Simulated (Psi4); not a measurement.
# AlGeNH4O (SMILES [NH2][GeH]1[O][AlH]1): wB97M-V/6-31G(d) (spherical functions)

What is the energy change on altering one bond length of AlGeNH4O at wB97M-V/6-31G* (spherical functions)? 

The results are computed with Psi4 1.11.

**1. The molecule**

AlGeNH4O has 8 atoms, charge 0, and is taken as a singlet. As SMILES, `[NH2][GeH]1[O][AlH]1`. The shape is that of a PBE0-D4/def2-TZVP optimisation. This is one conformer, not always the lowest.

Bond lengths: N1–Ge2 1.822 Å, Ge2–O3 1.896 Å, Ge2–Al4 2.331 Å, O3–Al4 1.699 Å, N1–H5 1.009 Å, N1–H6 1.008 Å, Ge2–H7 1.543 Å, Al4–H8 1.577 Å. Some angles: N1–Ge2–O3 114.7°, N1–Ge2–Al4 126.9°, O3–Ge2–Al4 46.0°, Ge2–O3–Al4 80.7°, Ge2–Al4–O3 53.4°, N1–Ge2–H7 103.9°, O3–Ge2–H7 108.8°, Al4–Ge2–H7 128.4°, Ge2–N1–H5 116.8°, Ge2–N1–H6 117.5°.

**2. A single-point energy at wB97M-V/6-31G(d) (spherical functions)**

The input, job.in:

```
memory 2.2 GB

molecule {
  N     -1.000700     1.330400     0.514400
  Ge     0.239100     0.000100     0.626900
  O      1.177500    -0.346000    -0.983500
  Al     0.431500    -1.856900    -0.769100
  H     -0.662600     2.276400     0.611900
  H     -1.682100     1.271200    -0.226100
  H      1.237900     0.511900     1.685400
  H      0.351700    -3.244100    -1.515600
  symmetry c1
}

set globals {
  basis                6-31G*
  reference            rks
  puream               true
  e_convergence        1e-09
  d_convergence        1e-08
  scf_type             pk
  dft_radial_points    99
  dft_spherical_points 590
}

energy("wb97m-v")
```

Run with:

```
$ psi4 -i job.in -o job.out -n 1
```

job.out (excerpt; [...] marks lines left out):

```text
[...]
  Running in c1 symmetry.
[...]
  Nuclear repulsion =  340.293350251446270
[...]
  Multiplicity = 1
[...]
  Nalpha       = 32
  Nbeta        = 32
[...]
    Number of basis functions: 86
[...]
   @RKS iter   1: -2449.83972759228163   -2.50804e+00   3.13582e-02 ADIIS/DIIS
[...]
   @RKS iter  14: -2451.35451911374548   -5.00222e-12   4.88453e-09 DIIS
[...]
    Orbital Energies [Eh]
    ---------------------
    Doubly Occupied:
       1A   -399.330561     2A    -56.318980     3A    -50.090347
       4A    -44.498139     5A    -44.496959     6A    -44.496538
       7A    -19.311329     8A    -14.494467     9A     -6.418041
      10A     -4.553799    11A     -4.550884    12A     -4.549798
      13A     -4.305932    14A     -2.821871    15A     -2.817847
      16A     -2.815722    17A     -1.330992    18A     -1.329091
      19A     -1.326523    20A     -1.324860    21A     -1.323739
      22A     -1.036186    23A     -0.954819    24A     -0.632806
      25A     -0.584902    26A     -0.513059    27A     -0.481107
      28A     -0.450813    29A     -0.431238    30A     -0.389540
      31A     -0.354274    32A     -0.300784
[...]
  @RKS Final Energy: -2451.35451911374548
   => Energetics <=
    Nuclear Repulsion Energy =            340.2933502514462702
    One-Electron Energy =               -4090.7380899031923036
    Two-Electron Energy =                1388.1394960672234902
    DFT Exchange-Correlation Energy =     -89.3116584305221579
    Empirical Dispersion Energy =           0.0000000000000000
    VV10 Nonlocal Energy =                  0.2623829012993538
    Total Energy =                      -2451.3545191137459369
[...]
 Multipole Moments:
 ------------------------------------------------------------------------------------
     Multipole            Electronic (a.u.)      Nuclear  (a.u.)        Total (a.u.)
 ------------------------------------------------------------------------------------
 L = 1.  Multiply by 2.5417464519 to convert [e a0] to [Debye]
 Dipole X            :          1.2692460           -1.7206821           -0.4514361
 Dipole Y            :         -1.0553996            0.7239704           -0.3314292
 Dipole Z            :          3.7552487           -3.7933523           -0.0381036
 Magnitude           :                                                    0.5613304
[...]
```

It took 4.1 min on 1 thread of Intel Xeon Platinum 8259CL at 2.50GHz (Skylake/Cascade Lake), shared host; peak memory 1.4 GiB.

**3. The distorted shape, same level**

The input, algeh4no.in:

```
memory 2200 mb

molecule {
  0 1
  N     -1.169755     0.857386     0.465649
  Ge     0.070045    -0.472914     0.578149
  O      1.008445    -0.819014    -1.032251
  Al     0.262445    -2.329914    -0.817851
  H     -0.662600     2.276400     0.611900
  H     -1.851155     0.798186    -0.274851
  H      1.068845     0.038886     1.636649
  H      0.182645    -3.717114    -1.564351
  symmetry c1
  no_reorient
  no_com
}

set globals {
  puream               true
  e_convergence        1e-09
  d_convergence        1e-08
  scf_type             pk
  dft_radial_points    99
  dft_spherical_points 590
}

energy_value, wavefunction = energy('wb97m-v/6-31G*', return_wfn=True)
```

Run with:

```
$ psi4 -n 1 algeh4no.in algeh4no.out
```

algeh4no.out (excerpt; [...] marks lines left out):

```text
[...]
  Running in c1 symmetry.
[...]
  Nuclear repulsion =  337.797256993077610
[...]
  Multiplicity = 1
[...]
  Nalpha       = 32
  Nbeta        = 32
[...]
    Number of basis functions: 86
[...]
   @RKS iter   1: -2449.68781018039863   -2.60506e+00   3.15320e-02 DIIS/ADIIS
[...]
   @RKS iter  14: -2451.27080112875592   -1.36424e-12   5.72568e-09 DIIS
[...]
    Orbital Energies [Eh]
    ---------------------
    Doubly Occupied:
       1A   -399.331185     2A    -56.321976     3A    -50.090953
       4A    -44.498734     5A    -44.497500     6A    -44.497218
       7A    -19.313284     8A    -14.525883     9A     -6.418645
      10A     -4.554380    11A     -4.551516    12A     -4.550387
      13A     -4.308893    14A     -2.824802    15A     -2.820866
      16A     -2.818645    17A     -1.331645    18A     -1.329856
      19A     -1.326988    20A     -1.325358    21A     -1.324327
      22A     -1.037662    23A     -0.918519    24A     -0.629258
      25A     -0.526710    26A     -0.505387    27A     -0.463679
      28A     -0.447401    29A     -0.432125    30A     -0.390218
      31A     -0.349182    32A     -0.300879
[...]
  @RKS Final Energy: -2451.27080112875592
   => Energetics <=
    Nuclear Repulsion Energy =            337.7972569930776103
    One-Electron Energy =               -4085.7868992619555684
    Two-Electron Energy =                1385.6570311707093879
    DFT Exchange-Correlation Energy =     -89.2003525888216586
    Empirical Dispersion Energy =           0.0000000000000000
    VV10 Nonlocal Energy =                  0.2621625582343237
    Total Energy =                      -2451.2708011287563750
[...]
 Multipole Moments:
 ------------------------------------------------------------------------------------
     Multipole            Electronic (a.u.)      Nuclear  (a.u.)        Total (a.u.)
 ------------------------------------------------------------------------------------
 L = 1.  Multiply by 2.5417464519 to convert [e a0] to [Debye]
 Dipole X            :         -8.4697519            8.0695746           -0.4001772
 Dipole Y            :         87.6044420          -88.0162279           -0.4117859
 Dipole Z            :         -6.2536457            6.1975212           -0.0561245
 Magnitude           :                                                    0.5769397
[...]
```

It took 4.1 min on 1 thread of Intel Xeon Platinum 8259CL at 2.50GHz (Skylake/Cascade Lake), shared host; peak memory 1.4 GiB.

**4. Outcome**

Level: wB97M-V/6-31G* (spherical functions).

```
                                                         quantity           value
                                        first shape: total energy  -2451.35452 Eh
                                       first shape: dipole moment          1.43 D
                                         first shape: HOMO energy        -8.18 eV
                                         first shape: LUMO energy         0.47 eV
                                       first shape: HOMO–LUMO gap         8.66 eV
                                    distorted shape: total energy  -2451.27080 Eh
                                   distorted shape: dipole moment          1.47 D
                                     distorted shape: HOMO energy        -8.19 eV
                                     distorted shape: LUMO energy         0.31 eV
                                   distorted shape: HOMO–LUMO gap         8.49 eV
energy change with the N1–H5 bond stretched from 1.009 to 1.514 Å        2.278 eV
```

What this shows: With the N1–H5 bond stretched from 1.009 to 1.514 Å the energy rises by 2.28 eV (53 kcal/mol). The first shape isn't relaxed at this level, so the change isn't measured from a minimum.
